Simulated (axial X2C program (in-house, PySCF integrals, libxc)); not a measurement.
**A two-component session on ClBe⁺: properties at the nuclei**

Wanted for ClBe⁺: properties at the nuclei, at the two-component level.

Method: two-component X2C with atomic mean-field terms, Cl dyall-av3z, Be dyall-cv3z; program: an in-house X2C program for linear molecules on PySCF integrals.

All values are calculated.

## 1. Input

Input file task.json:

```json
{
 "zs": [
  17,
  4
 ],
 "q": 1,
 "bas": [
  "dyall-av3z",
  "dyall-cv3z"
 ],
 "r0": 2.01,
 "levels": [
  "PBE0",
  "HF",
  "PBE",
  "LDA",
  "PBE50"
 ],
 "nst": 3
}
```

Keys: zs atomic numbers; q charge; bas basis sets; r0 starting distance in Å; levels methods (HF also brings MP2); nst determinants followed.

Launch:

```
python soeom.py task.json out
```

Nuclei are Gaussian, cores are contracted, and the Gaunt term is on.

## 2. Expectation values, lowest determinant

R = 1.717 Å. State: Ω = 0 (closed shell).

Output of the PBE0 run:

```text
two-component X2C + atomic mean field  PBE0
basis functions 116  fitting functions 557  grid points 4354
iter        total energy     max residual
   1       -475.833411607     6.57e-06
   2       -475.833411608     5.06e-06
converged
one-electron -692.88507043  Coulomb 227.02291071  exact exchange -7.55788158  xc functional -23.29494086  nuclear repulsion 20.95751330  atomic mean-field constant -0.07594276
```

The highest occupied spinor is 80% Cl p, 12% Be p, 6% Be d.

```tsv
level	qzz Cl (a.u.)	qzz Be (a.u.)
PBE0	1.06	-0.04
HF	1.06	-0.06
PBE	1.03	-0.03
LDA	0.97	-0.03
PBE50	1.09	-0.05
```

qzz is the electric field gradient, eQq0 = 234.96 MHz × Q/barn × qzz. The operators were transformed with the bare-nucleus X2C matrices.

## 3. Summary of results

| quantity | value |
| --- | --- |
| lowest state | Ω = 0 (closed shell) |
| qzz Cl (a.u.), PBE0 | 1.06 |
| qzz Be (a.u.), PBE0 | -0.04 |

In words: The expectation values come from single determinants. qzz is the electric field gradient, eQq0 = 234.96 MHz × Q/barn × qzz. The operators were transformed with the bare-nucleus X2C matrices.

Timing: the calculation behind this (2 atoms in its input) needed 0.69 s of wall time on one thread of Arm Neoverse V1. The host was shared, so the time is rough.
